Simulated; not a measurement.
# HgSbSe2: one candidate structure, part 2 of 3

Aim: relax HgSbSe2 from this start, layered alpha-NaFeO2 type (R-3m, No. 166), and see where it ends.

DFT PBE, scalar-relativistic, plane waves, PAW. The steps go on from the part before.

## Step 3: Coarse relaxation


The input, input.yaml:

```yaml
crystal:
  lattice:
    - [2.0378602695, 1.1765591751, 7.1710756591]
    - [-2.0378602695, 1.1765591751, 7.1710756591]
    - [0.0, -2.3531183504, 7.1710756591]
  atoms:
    - { symbol: Hg, position: [0.0, 0.0, 0.0] }
    - { symbol: Sb, position: [0.5, 0.5, 0.5] }
    - { symbol: Se, position: [0.222, 0.222, 0.222] }
    - { symbol: Se, position: [0.778, 0.778, 0.778] }
basis:
  ecutwfc: 420
kpoints:
  mp_grid: { grid: [6, 6, 6] }
hamiltonian:
  xc: pbe
scf:
  occupations: { method: gaussian, width: 0.1 }
  lower_state_search: "off"
output:
  forces: true
  stress: true
  eigenvalues: true
relax:
  adjacent_minimum: "off"
  f_tol: 0.04
  max_steps: 70
  cell: { stress_tol: 0.4 }
```

The run is started by

```bash
dft run input.yaml --threads 1 --pin off --max-ram 2560MiB --backend cpu --events-out ev --progress --plain --runs-dir out
```

The program printed:

```text
Warning: RAYON_NUM_THREADS=1 ignored (pool sized by the plan → 1); use --threads N
basis.fft_grid_basis auto: the FFT boxes are laid along the combinations [[1, 0, -1], [0, 1, -1], [0, 0, 1]] of the cell's own vectors, 4.076, 4.076 and 7.547 Å long. The dense box has 30×30×54 points. Along the cell's own vectors, as sized, it would have 54×54×54, 3.24 times as many. Of the 12 symmetry operations that the crystal satisfies within crystal.symmetry.tolerance (time reversal apart; of a slab, those that keep its plane) the dense box along the cell's own vectors carries 12, and the one as laid loses 8 of those. basis.fft_grid_basis: typed keeps the cell's own vectors: state it where this run's energies or levels are differenced outside the engine with another run's, or held beside a run that keeps those vectors.
Engine: dft, aarch64-unknown-linux-gnu
Pseudopotentials: kind: paw
Pseudopotential: Hg, paw, valence charge 20, recommended cutoff 420 eV (normal), Hg.paw
Pseudopotential: Sb, paw, valence charge 15, recommended cutoff 420 eV (normal), Sb.paw
Pseudopotential: Se, paw, valence charge 16, recommended cutoff 420 eV (normal), Se.paw
Functional definition: PBE
  parameter kappa = 0.804
  parameter beta = 0.06672455060314922
  exchange = pbe_x(kappa = kappa, mu = beta*pi^2/3)
  correlation = pbe_c(beta = beta)
Crystal: 4 atoms, lattice volume = 103.163 Å³
Basis set: ecut = 420 eV, 2009 PW (Γ), FFT grids on a1−a3, a2−a3, a3, exchange–correlation on 60×60×108 points (8 copies of the dense FFT grid, shifted against one another)
Bands: 41, of which v1, the nominal top of the filled ones, is band 34 counted from 1 (33 counted from 0)
Symmetry: 12 space group operations
Space group: R-3m (ITA 166), of the structure as read, at distance tolerance 4.7e-5 Å
k-points: 32 of 216
Non-local potential: Hg, projectors of the file, l = 0: 3, l = 1: 2, l = 2: 2, l = 3: 1
Non-local potential: Sb, projectors of the file, l = 0: 2, l = 1: 2, l = 2: 2, l = 3: 2
Non-local potential: Se, projectors of the file, l = 0: 2, l = 1: 2, l = 2: 3, l = 3: 1
PAW form: soft (Blöchl's): semilocal exchange-correlation on the pseudo side does not see the compensation charge
PAW one-centre angular grid: Hg, 590 points (default); XC on 64 Gauss nodes
PAW one-centre angular grid: Sb, 590 points (default); XC on 64 Gauss nodes
PAW one-centre angular grid: Se, 590 points (default); XC on 64 Gauss nodes
Initial density: superposition of atomic densities (neutral atoms: chi_scale 0, normalization atom), corrected by the library's trained network
Initial wavefunctions: pseudopotential atomic-orbital guess
Functional: x = pbe(κ = 0.804, μ = 0.2195149727645171), c = pbe(β = 0.06672455060314922)
SCF iter   1: F=—  HF=-31235.281241 eV  |F-HF|=—  |Δ(HF+E_count)|=         —  Δρ=3.12e-3  dr2=1.60e-2  ethr=1.77e-3  ⟨swp⟩=7.8  Hψ=5600  notcnv=0
preconditioner: auto → LDOS  [metal: Δε(μ)=0.049 eV  Ē_g=10.223 eV  σ=0.100 eV  W_gap=0.26  n_scr=28 (ndim 8)  ℏωp=19.7 eV  f_vac=0.058  D(μ)=1.87/eV (n_scr^D=10)  β→1.0]
SCF iter   2: F=—  HF=-31235.277989 eV  |F-HF|=—  |Δ(HF+E_count)|=   3.25e-3  Δρ=9.65e-4  dr2=1.41e-3  ethr=2.38e-5  ⟨swp⟩=2.0  Hψ=2068  notcnv=0  defer=11
SCF iter   3: F=—  HF=-31235.277814 eV  |F-HF|=—  |Δ(HF+E_count)|=   1.75e-4  Δρ=4.27e-4  dr2=3.53e-4  ethr=2.10e-6  ⟨swp⟩=2.0  Hψ=2067  notcnv=0  defer=11
SCF iter   4: F=—  HF=-31235.277704 eV  |F-HF|=—  |Δ(HF+E_count)|=   1.10e-4  Δρ=1.49e-4  dr2=2.47e-5  ethr=5.27e-7  ⟨swp⟩=2.0  Hψ=1678  notcnv=0  defer=11
SCF iter   5: F=—  HF=-31235.277696 eV  |F-HF|=—  |Δ(HF+E_count)|=   8.62e-6  Δρ=4.47e-5  dr2=2.52e-6  ethr=3.69e-8  ⟨swp⟩=2.0  Hψ=1702  notcnv=0  defer=11
SCF iter   6: F=-31235.277695 eV  HF=-31235.277695 eV  |F-HF|=2.80e-8  |Δ(HF+E_count)|=   8.29e-7  Δρ=8.64e-6  dr2=7.09e-8  ethr=1.49e-10  ⟨swp⟩=8.4  Hψ=6964  notcnv=0
SCF 1 converged in 6 iterations: F = -31235.277695 eV  dr2 = 7.09e-8
relax step   1: F+E_penalty+E_count = -31235.27769493 eV  Δ(F+E_penalty+E_count) = +0.000e0 eV  max|allowed force component| = 2.700e0 eV/Å  Δτ_max = 0.0000 Å  P = +11.718 GPa  Ω = 103.163 Å³  (6 SCF iters, dr2 threshold 1.00e-7 eV, accepted)
Crystal: 4 atoms, lattice volume = 110.863 Å³
Basis set: ecut = 420 eV, 2137 PW (Γ), FFT grids on a1−a3, a2−a3, a3, exchange–correlation on 60×60×108 points (8 copies of the dense FFT grid, shifted against one another)
Initial density: handed on by an earlier stage of this run
Initial wavefunctions: those handed on with the density
iter 1 solved again at ethr=5.78e-4 eV; its pass at ethr=3.10e-3 eV (dr2=3.87e-1 eV) is discarded
SCF iter   1: F=—  HF=-31236.423607 eV  |F-HF|=—  |Δ(HF+E_count)|=         —  Δρ=1.35e-2  dr2=3.97e-1  ethr=5.78e-4  ⟨swp⟩=1.0  Hψ=6616  notcnv=0
preconditioner: auto → LDOS  [metal: Δε(μ)=0.050 eV  Ē_g=9.665 eV  σ=0.100 eV  W_gap=0.27  n_scr=28 (ndim 8)  ℏωp=19.0 eV  f_vac=0.060  D(μ)=3.11/eV (n_scr^D=28)  β→1.0]
SCF iter   2: F=—  HF=-31236.365776 eV  |F-HF|=—  |Δ(HF+E_count)|=   5.78e-2  Δρ=8.23e-3  dr2=9.67e-2  ethr=5.78e-4  ⟨swp⟩=3.1  Hψ=2597  notcnv=0
SCF iter   3: F=—  HF=-31236.334330 eV  |F-HF|=—  |Δ(HF+E_count)|=   3.14e-2  Δρ=2.06e-3  dr2=2.02e-2  ethr=1.44e-4  ⟨swp⟩=2.0  Hψ=2557  notcnv=0  defer=66
SCF iter   4: F=—  HF=-31236.330841 eV  |F-HF|=—  |Δ(HF+E_count)|=   3.49e-3  Δρ=1.01e-3  dr2=2.90e-3  ethr=3.02e-5  ⟨swp⟩=2.0  Hψ=1385  notcnv=0  defer=66
SCF iter   5: F=—  HF=-31236.330154 eV  |F-HF|=—  |Δ(HF+E_count)|=   6.87e-4  Δρ=3.19e-4  dr2=1.17e-4  ethr=4.33e-6  ⟨swp⟩=2.0  Hψ=2189  notcnv=0  defer=66
SCF iter   6: F=—  HF=-31236.330110 eV  |F-HF|=—  |Δ(HF+E_count)|=   4.40e-5  Δρ=1.01e-4  dr2=1.73e-5  ethr=1.75e-7  ⟨swp⟩=2.0  Hψ=2305  notcnv=0  defer=66
SCF iter   7: F=-31236.330108 eV  HF=-31236.330108 eV  |F-HF|=3.86e-8  |Δ(HF+E_count)|=   1.84e-6  Δρ=1.82e-5  dr2=2.55e-7  ethr=5.97e-10  ⟨swp⟩=9.7  Hψ=7676  notcnv=0
SCF 2 converged in 7 iterations: F = -31236.330108 eV  dr2 = 2.55e-7
relax step   2: F+E_penalty+E_count = -31236.33010839 eV  Δ(F+E_penalty+E_count) = -1.052e0 eV  max|allowed force component| = 1.169e0 eV/Å  Δτ_max = 0.1973 Å  P = +2.197 GPa  Ω = 110.863 Å³  energy of the carried Pulay correction = -1.514e-3 eV  (7 SCF iters, dr2 threshold 4.00e-7 eV, accepted)
Crystal: 4 atoms, lattice volume = 108.643 Å³
Basis set: ecut = 420 eV, 2095 PW (Γ), FFT grids on a1−a3, a2−a3, a3, exchange–correlation on 60×60×108 points (8 copies of the dense FFT grid, shifted against one another)
iter 1 solved again at ethr=4.22e-4 eV; its pass at ethr=3.10e-3 eV (dr2=2.83e-1 eV) is discarded
SCF iter   1: F=—  HF=-31236.701846 eV  |F-HF|=—  |Δ(HF+E_count)|=         —  Δρ=1.19e-2  dr2=2.84e-1  ethr=4.22e-4  ⟨swp⟩=1.0  Hψ=6873  notcnv=0
preconditioner: auto → LDOS  [metal: Δε(μ)=0.025 eV  Ē_g=9.703 eV  σ=0.100 eV  W_gap=0.14  n_scr=28 (ndim 8)  ℏωp=19.2 eV  f_vac=0.043  D(μ)=1.53/eV (n_scr^D=2)  β→1.0]
SCF iter   2: F=—  HF=-31236.683806 eV  |F-HF|=—  |Δ(HF+E_count)|=   1.80e-2  Δρ=8.68e-3  dr2=1.90e-1  ethr=4.22e-4  ⟨swp⟩=3.2  Hψ=2735  notcnv=0
SCF iter   3: F=—  HF=-31236.631798 eV  |F-HF|=—  |Δ(HF+E_count)|=   5.20e-2  Δρ=1.14e-3  dr2=3.27e-3  ethr=2.83e-4  ⟨swp⟩=2.7  Hψ=1962  notcnv=0  defer=70
SCF iter   4: F=—  HF=-31236.631399 eV  |F-HF|=—  |Δ(HF+E_count)|=   3.99e-4  Δρ=5.04e-4  dr2=3.99e-4  ethr=4.88e-6  ⟨swp⟩=2.0  Hψ=2188  notcnv=0  defer=70
SCF iter   5: F=—  HF=-31236.631252 eV  |F-HF|=—  |Δ(HF+E_count)|=   1.47e-4  Δρ=1.30e-4  dr2=1.41e-5  ethr=5.95e-7  ⟨swp⟩=2.0  Hψ=2284  notcnv=0  defer=70
SCF iter   6: F=—  HF=-31236.631249 eV  |F-HF|=—  |Δ(HF+E_count)|=   3.41e-6  Δρ=2.61e-5  dr2=6.90e-7  ethr=2.10e-8  ⟨swp⟩=2.0  Hψ=2283  notcnv=0  defer=70
SCF iter   7: F=-31236.631249 eV  HF=-31236.631249 eV  |F-HF|=7.34e-8  |Δ(HF+E_count)|=   1.86e-7  Δρ=9.39e-6  dr2=7.79e-8  ethr=5.97e-10  ⟨swp⟩=9.8  Hψ=6129  notcnv=0
SCF 3 converged in 7 iterations: F = -31236.631249 eV  dr2 = 7.79e-8
relax step   3: F+E_penalty+E_count = -31236.63124901 eV  Δ(F+E_penalty+E_count) = -3.011e-1 eV  max|allowed force component| = 3.710e-1 eV/Å  Δτ_max = 0.1949 Å  P = +0.002 GPa  Ω = 108.643 Å³  energy of the carried Pulay correction = -1.088e-3 eV  (7 SCF iters, dr2 threshold 4.00e-7 eV, accepted)
Crystal: 4 atoms, lattice volume = 103.820 Å³
Basis set: ecut = 420 eV, 2003 PW (Γ), FFT grids on a1−a3, a2−a3, a3, exchange–correlation on 60×60×108 points (8 copies of the dense FFT grid, shifted against one another)
iter 1 solved again at ethr=1.99e-4 eV; its pass at ethr=3.10e-3 eV (dr2=1.33e-1 eV) is discarded
SCF iter   1: F=—  HF=-31236.723835 eV  |F-HF|=—  |Δ(HF+E_count)|=         —  Δρ=8.46e-3  dr2=1.35e-1  ethr=1.99e-4  ⟨swp⟩=1.2  Hψ=6538  notcnv=0
preconditioner: auto → LDOS  [metal: Δε(μ)=0.045 eV  Ē_g=9.930 eV  σ=0.100 eV  W_gap=0.25  n_scr=28 (ndim 8)  ℏωp=19.6 eV  f_vac=0.030  D(μ)=1.59/eV (n_scr^D=2)  β→1.0]
SCF iter   2: F=—  HF=-31236.718188 eV  |F-HF|=—  |Δ(HF+E_count)|=   5.65e-3  Δρ=6.28e-3  dr2=9.55e-2  ethr=1.99e-4  ⟨swp⟩=3.0  Hψ=2706  notcnv=0
SCF iter   3: F=—  HF=-31236.692395 eV  |F-HF|=—  |Δ(HF+E_count)|=   2.58e-2  Δρ=7.24e-4  dr2=8.96e-4  ethr=1.42e-4  ⟨swp⟩=2.0  Hψ=1913  notcnv=0  defer=68
SCF iter   4: F=—  HF=-31236.692462 eV  |F-HF|=—  |Δ(HF+E_count)|=   6.75e-5  Δρ=3.30e-4  dr2=1.50e-4  ethr=1.34e-6  ⟨swp⟩=2.0  Hψ=2296  notcnv=0  defer=68
SCF iter   5: F=—  HF=-31236.692412 eV  |F-HF|=—  |Δ(HF+E_count)|=   5.01e-5  Δρ=7.89e-5  dr2=6.31e-6  ethr=2.24e-7  ⟨swp⟩=2.0  Hψ=2294  notcnv=0  defer=68
SCF iter   6: F=-31236.692411 eV  HF=-31236.692411 eV  |F-HF|=9.77e-8  |Δ(HF+E_count)|=   1.34e-6  Δρ=1.61e-5  dr2=3.08e-7  ethr=5.97e-10  ⟨swp⟩=9.0  Hψ=7354  notcnv=0
SCF 4 converged in 6 iterations: F = -31236.692411 eV  dr2 = 3.08e-7
relax step   4: F+E_penalty+E_count = -31236.69241065 eV  Δ(F+E_penalty+E_count) = -6.116e-2 eV  max|allowed force component| = 1.100e-1 eV/Å  Δτ_max = 0.1416 Å  P = +0.655 GPa  Ω = 103.820 Å³  energy of the carried Pulay correction = -1.335e-4 eV  (6 SCF iters, dr2 threshold 4.00e-7 eV, accepted)
Crystal: 4 atoms, lattice volume = 105.185 Å³
Basis set: ecut = 420 eV, 2021 PW (Γ), FFT grids on a1−a3, a2−a3, a3, exchange–correlation on 60×60×108 points (8 copies of the dense FFT grid, shifted against one another)
iter 1 solved again at ethr=6.29e-6 eV; its pass at ethr=3.10e-3 eV (dr2=4.21e-3 eV) is discarded
SCF iter   1: F=—  HF=-31236.707940 eV  |F-HF|=—  |Δ(HF+E_count)|=         —  Δρ=1.55e-3  dr2=4.27e-3  ethr=6.29e-6  ⟨swp⟩=2.0  Hψ=7484  notcnv=0
preconditioner: auto → LDOS  [metal: Δε(μ)=0.045 eV  Ē_g=9.932 eV  σ=0.100 eV  W_gap=0.25  n_scr=28 (ndim 8)  ℏωp=19.5 eV  f_vac=0.034  D(μ)=1.61/eV (n_scr^D=2)  β→1.0]
SCF iter   2: F=—  HF=-31236.707687 eV  |F-HF|=—  |Δ(HF+E_count)|=   2.52e-4  Δρ=1.09e-3  dr2=3.02e-3  ethr=6.29e-6  ⟨swp⟩=2.0  Hψ=2433  notcnv=0
SCF iter   3: F=—  HF=-31236.706903 eV  |F-HF|=—  |Δ(HF+E_count)|=   7.85e-4  Δρ=1.29e-4  dr2=3.12e-5  ethr=4.51e-6  ⟨swp⟩=2.0  Hψ=1542  notcnv=0
SCF iter   4: F=—  HF=-31236.706907 eV  |F-HF|=—  |Δ(HF+E_count)|=   4.10e-6  Δρ=4.79e-5  dr2=3.22e-6  ethr=4.65e-8  ⟨swp⟩=2.0  Hψ=2351  notcnv=0
SCF iter   5: F=-31236.706906 eV  HF=-31236.706906 eV  |F-HF|=1.33e-7  |Δ(HF+E_count)|=   9.14e-7  Δρ=1.39e-5  dr2=1.69e-7  ethr=5.97e-10  ⟨swp⟩=7.7  Hψ=7117  notcnv=0
SCF 5 converged in 5 iterations: F = -31236.706906 eV  dr2 = 1.69e-7
relax step   5: F+E_penalty+E_count = -31236.70690572 eV  Δ(F+E_penalty+E_count) = -1.450e-2 eV  max|allowed force component| = 9.547e-3 eV/Å  Δτ_max = 0.0246 Å  P = +0.101 GPa  Ω = 105.185 Å³  energy of the carried Pulay correction = -4.083e-4 eV  (5 SCF iters, dr2 threshold 4.00e-7 eV, accepted)
Crystal: 4 atoms, lattice volume = 105.219 Å³
Basis set: ecut = 420 eV, 2033 PW (Γ), FFT grids on a1−a3, a2−a3, a3, exchange–correlation on 60×60×108 points (8 copies of the dense FFT grid, shifted against one another)
iter 1 solved again at ethr=4.69e-7 eV; its pass at ethr=3.10e-3 eV (dr2=3.14e-4 eV) is discarded
SCF iter   1: F=—  HF=-31236.709099 eV  |F-HF|=—  |Δ(HF+E_count)|=         —  Δρ=5.34e-4  dr2=2.78e-4  ethr=4.69e-7  ⟨swp⟩=3.0  Hψ=8123  notcnv=0
preconditioner: auto → LDOS  [metal: Δε(μ)=0.068 eV  Ē_g=9.920 eV  σ=0.100 eV  W_gap=0.37  n_scr=28 (ndim 8)  ℏωp=19.5 eV  f_vac=0.033  D(μ)=1.58/eV (n_scr^D=2)  β→1.0]
SCF iter   2: F=—  HF=-31236.709072 eV  |F-HF|=—  |Δ(HF+E_count)|=   2.74e-5  Δρ=1.63e-4  dr2=3.44e-5  ethr=4.15e-7  ⟨swp⟩=2.0  Hψ=1780  notcnv=0
SCF iter   3: F=—  HF=-31236.709067 eV  |F-HF|=—  |Δ(HF+E_count)|=   4.84e-6  Δρ=5.52e-5  dr2=6.83e-6  ethr=5.14e-8  ⟨swp⟩=2.7  Hψ=2316  notcnv=0
SCF iter   4: F=—  HF=-31236.709061 eV  |F-HF|=—  |Δ(HF+E_count)|=   5.79e-6  Δρ=9.94e-6  dr2=1.47e-7  ethr=1.02e-8  ⟨swp⟩=2.9  Hψ=2370  notcnv=0
SCF iter   5: F=—  HF=-31236.709070 eV  |F-HF|=—  |Δ(HF+E_count)|=   9.25e-6  Δρ=2.50e-6  dr2=8.63e-9  ethr=2.19e-10  ⟨swp⟩=2.1  Hψ=2353  notcnv=0
SCF iter   6: F=-31236.709070 eV  HF=-31236.709070 eV  |F-HF|=2.69e-10  |Δ(HF+E_count)|=  5.60e-10  Δρ=7.42e-7  dr2=5.47e-10  ethr=3.82e-12  ⟨swp⟩=6.5  Hψ=6415  notcnv=0
SCF 6 converged in 6 iterations: F = -31236.709070 eV  dr2 = 5.47e-10
relax step   6: F+E_penalty+E_count = -31236.70907012 eV  Δ(F+E_penalty+E_count) = -2.164e-3 eV  max|allowed force component| = 3.610e-4 eV/Å  Δτ_max = 0.0012 Å  P = +0.002 GPa  Ω = 105.219 Å³  energy of the carried Pulay correction = -4.150e-4 eV  (6 SCF iters, accepted)
Basis set: ecut = 420 eV, 2033 PW (Γ), FFT grids on a1−a3, a2−a3, a3, exchange–correlation on 60×60×100 points (8 copies of the dense FFT grid, shifted against one another)
Initial wavefunctions: pseudopotential atomic-orbital guess (no wavefunctions were taken with the density)
iter 1 solved again at ethr=4.70e-8 eV; its pass at ethr=3.10e-3 eV (dr2=3.15e-5 eV) is discarded
SCF iter   1: F=—  HF=-31236.703365 eV  |F-HF|=—  |Δ(HF+E_count)|=         —  Δρ=6.14e-4  dr2=9.98e-6  ethr=4.70e-8  ⟨swp⟩=3.8  Hψ=8638  notcnv=0
preconditioner: auto → LDOS  [metal: Δε(μ)=0.064 eV  Ē_g=9.923 eV  σ=0.100 eV  W_gap=0.35  n_scr=28 (ndim 8)  ℏωp=19.5 eV  f_vac=0.033  D(μ)=1.59/eV (n_scr^D=2)  β→1.0]
SCF iter   2: F=—  HF=-31236.709294 eV  |F-HF|=—  |Δ(HF+E_count)|=   5.93e-3  Δρ=2.35e-5  dr2=9.84e-7  ethr=1.49e-8  ⟨swp⟩=2.0  Hψ=1782  notcnv=0
SCF iter   3: F=—  HF=-31236.709293 eV  |F-HF|=—  |Δ(HF+E_count)|=   8.77e-7  Δρ=1.15e-5  dr2=1.08e-7  ethr=1.47e-9  ⟨swp⟩=2.0  Hψ=1781  notcnv=0
SCF iter   4: F=—  HF=-31236.709293 eV  |F-HF|=—  |Δ(HF+E_count)|=   1.02e-7  Δρ=7.11e-6  dr2=5.29e-8  ethr=1.61e-10  ⟨swp⟩=2.0  Hψ=2389  notcnv=0
SCF iter   5: F=-31236.709293 eV  HF=-31236.709293 eV  |F-HF|=2.18e-10  |Δ(HF+E_count)|=   8.89e-9  Δρ=5.08e-7  dr2=3.47e-10  ethr=3.82e-12  ⟨swp⟩=3.3  Hψ=6107  notcnv=0
SCF 7 converged in 5 iterations: F = -31236.709293 eV  dr2 = 3.47e-10
relax step   7: F+E_penalty+E_count = -31236.70929343 eV  Δ(F+E_penalty+E_count) = -2.233e-4 eV  max|allowed force component| = 3.123e-4 eV/Å  Δτ_max = 0.0000 Å  P = -0.010 GPa  Ω = 105.219 Å³  stress off target by 2.01e-2 GPa  SCF on the basis re-selected at this cell (its energy is not comparable with the rows above)  (5 SCF iters)
basis re-selected at this cell: Δ(F+E_penalty+E_count) = -2.233e-4 eV, ΔP = -0.012 GPa vs the last step (what re-selecting the basis moved, of the pressure what is left beyond the Pulay correction that the steps carried, after the strain that the cell walked since its last selection, with what the two solves' SCF thresholds leave and, on support functions, any second-order correction that the steps lacked; it is no measure of the basis error at this ecutwfc). The dense FFT grid was sized anew with the basis: this SCF ran on 30×30×50 points, the steps before it on 30×30×54, so part of this shift can come from that change (see relax.cell in the input reference). This SCF's stress stands 2.01e-2 GPa from its target on what of the cell is left free (relax.cell.stress_tol is 4.00e-1 GPa) and its largest allowed force component is 3.12e-4 eV/Å (relax.f_tol is 4.00e-2 eV/Å): within both
SCF converged after 5 iterations
Free energy (F): -31236.709293 eV
Harris-Foulkes:  -31236.709293 eV  (|F-HF|=2.18e-10)
Internal energy: -31236.701358 eV  (E = F + TS)
E sigma→0 (E₀):  -31236.705325 eV
Entropy (-TS):   -0.007936 eV (-1.984 meV/atom)
Fermi energy:    9.974296 eV
--- Per-component energies (eV) ---
  E_band       = -1362.289267
  E_kinetic    = 1044.602357
  E_local      = -9100.971684  (includes V_loc(G=0)·N_el)
  E_nonlocal   = -756.005973
  E_hartree    = 4250.526206
  E_xc         = -566.121805
  E_vxc        = -553.200348  (∫ρ·V_xc dr)
  E_paw        = -18342.100840  (= ΣΔE_a)
  E_vpaw       = -497.766404  (= ΣTr[D̂ρ^β])
  E_aug_tail   = -0.000259  (compensation charges beyond the density's cutoff)
  E_ewald      = -7766.629360
  E_smearing   = -0.007936  (= −TS)
  E_closure    = 0.000000  (closes the sum)
  Σ components = -31236.709293   (vs F -31236.709293, Δ=0.00e0)
--- Forces (eV/Å), atoms counted from 1 ---
  atom   1  Hg     0.00000000     0.00000000     0.00000000
  atom   2  Sb    -0.00000000    -0.00000000    -0.00000000
  atom   3  Se     0.00000000    -0.00000000     0.00031227
  atom   4  Se    -0.00000000     0.00000000    -0.00031227
  max |Σ_I F_I| component: 1.68e-29 eV/Å
--- Stress (GPa, compression-positive) ---
       -0.020121       0.000000      -0.000000
        0.000000      -0.020121      -0.000000
       -0.000000      -0.000000       0.010113
  P = ⅓ Tr σ = -0.0100 GPa (-0.100 kbar)
--- Band table (eV; the first three rows and the last of 32) ---
  k-point 0: bands = ["-104.3518", "-52.8178", "-52.8091", "-52.8091", "-37.9124", "-37.9124", "-37.9123", "-37.9123", "-37.9011", "-37.9011", "-37.9010", "-37.9010", "-37.8968", "-37.8968", "-19.5989", "-19.5989", "-19.5933", "-19.5898", "-19.5898", "-4.2070", "-2.9944", "1.3582", "3.4613", "3.4613", "3.6590", "3.7358", "3.7358", "6.0017", "7.5695", "7.5695", "7.9552", "8.4002", "8.4002", "9.9389", "11.0967", "11.0967", "11.3199", "15.9177", "16.4248", "16.4248", "16.8250"]
  k-point 1: bands = ["-104.3518", "-52.8178", "-52.8092", "-52.8091", "-37.9123", "-37.9123", "-37.9123", "-37.9123", "-37.9011", "-37.9011", "-37.9010", "-37.9010", "-37.8968", "-37.8968", "-19.5990", "-19.5975", "-19.5925", "-19.5908", "-19.5900", "-4.0065", "-2.9405", "1.3209", "3.4832", "3.4852", "3.6464", "3.7165", "3.7410", "5.2179", "6.7219", "7.2676", "7.8511", "8.1707", "9.0305", "9.5239", "11.2893", "11.6855", "12.7807", "14.9256", "15.3093", "16.0294", "16.4355"]
  k-point 2: bands = ["-104.3518", "-52.8178", "-52.8094", "-52.8092", "-37.9123", "-37.9123", "-37.9123", "-37.9122", "-37.9011", "-37.9011", "-37.9010", "-37.9010", "-37.8968", "-37.8967", "-19.5996", "-19.5948", "-19.5927", "-19.5907", "-19.5901", "-3.4990", "-2.8484", "0.9224", "3.4726", "3.4981", "3.5760", "3.7336", "3.8144", "5.0270", "5.3085", "6.8072", "7.6332", "7.7919", "8.4860", "9.5687", "12.2075", "12.5427", "12.8186", "14.4231", "15.8059", "15.9953", "16.4544"]
  k-point 31: bands = ["-104.3518", "-52.8178", "-52.8091", "-52.8091", "-37.9123", "-37.9123", "-37.9123", "-37.9123", "-37.9011", "-37.9011", "-37.9010", "-37.9010", "-37.8968", "-37.8968", "-19.5989", "-19.5989", "-19.5933", "-19.5898", "-19.5898", "-4.0357", "-3.2898", "1.8361", "3.4625", "3.4625", "3.5085", "3.7346", "3.7346", "5.3423", "7.7998", "7.7998", "8.0135", "8.0135", "8.7668", "9.3811", "11.5704", "11.5704", "12.3746", "14.0922", "15.3566", "15.3566", "16.7767"]
--- Relaxed structure (6 steps of the walk, 6 accepted, 1 SCFs on fresh bases) ---
  F+E_penalty+E_count = -31236.70929343 eV   max|allowed force component| = 3.123e-4 eV/Å   (the final SCF, on the basis selected at the relaxed cell)
  cell:  # Å, volume = 105.2188 Å³
    - [2.107723593538388, 1.2168947840749313, 6.837157670159164]
    - [-2.107723593538388, 1.2168947840749313, 6.837157670159164]
    - [-4.4176212264691805e-34, -2.433789568245207, 6.8371576701421946]
  atoms:
    - { symbol: Hg, position: [3.628584242728295e-19, 3.628584242728295e-19, 3.628584242573254e-19] }
    - { symbol: Sb, position: [0.4999999999999998, 0.4999999999999998, 0.4999999999999999] }
    - { symbol: Se, position: [0.24572337617053633, 0.24572337617053633, 0.2457233761705364] }
    - { symbol: Se, position: [0.7542766238294637, 0.7542766238294637, 0.7542766238294639] }
```

Run time: 61 s. Hardware: 1 thread of Arm Neoverse V1, shared host; peak memory 0.45 GiB.

Step by step:

| step | energy from step 1 (eV/cell) | largest force component (eV/Å) | pressure (GPa) | volume (Å³) |
| --- | --- | --- | --- | --- |
| 1 | 0.0000 | 2.6996 | 11.72 | 103.16 |
| 2 | -1.0524 | 1.1688 | 2.20 | 110.86 |
| 3 | -1.3536 | 0.3710 | 0.00 | 108.64 |
| 4 | -1.4147 | 0.1100 | 0.65 | 103.82 |
| 5 | -1.4292 | 0.0095 | 0.10 | 105.19 |
| 6 | -1.4314 | 0.0004 | 0.00 | 105.22 |
| 7 | -1.4316 | 0.0003 | -0.01 | 105.22 |

Step 1 is the start. Step 7 repeats the geometry before it on a plane-wave basis chosen anew for that cell, so its energy need not be comparable with the rows above.

Lengths and angles in the start's conventional setting:

|  | before | after | change |
| --- | --- | --- | --- |
| a (Å) | 4.076 | 4.215 | +3.4 % |
| b (Å) | 4.076 | 4.215 | +3.4 % |
| c (Å) | 21.513 | 20.511 | -4.7 % |
| volume (Å³/atom) | 25.79 | 26.30 | +2.0 % |
| shortest distance (Å) | 2.637 | 2.925 | +10.9 % |
| space group (0.01 Å) | R-3m | R-3m | same |

Forces and stress were held to the start's 12 operations: a distortion of lower symmetry was not tested.

[end of part 2 of 3]
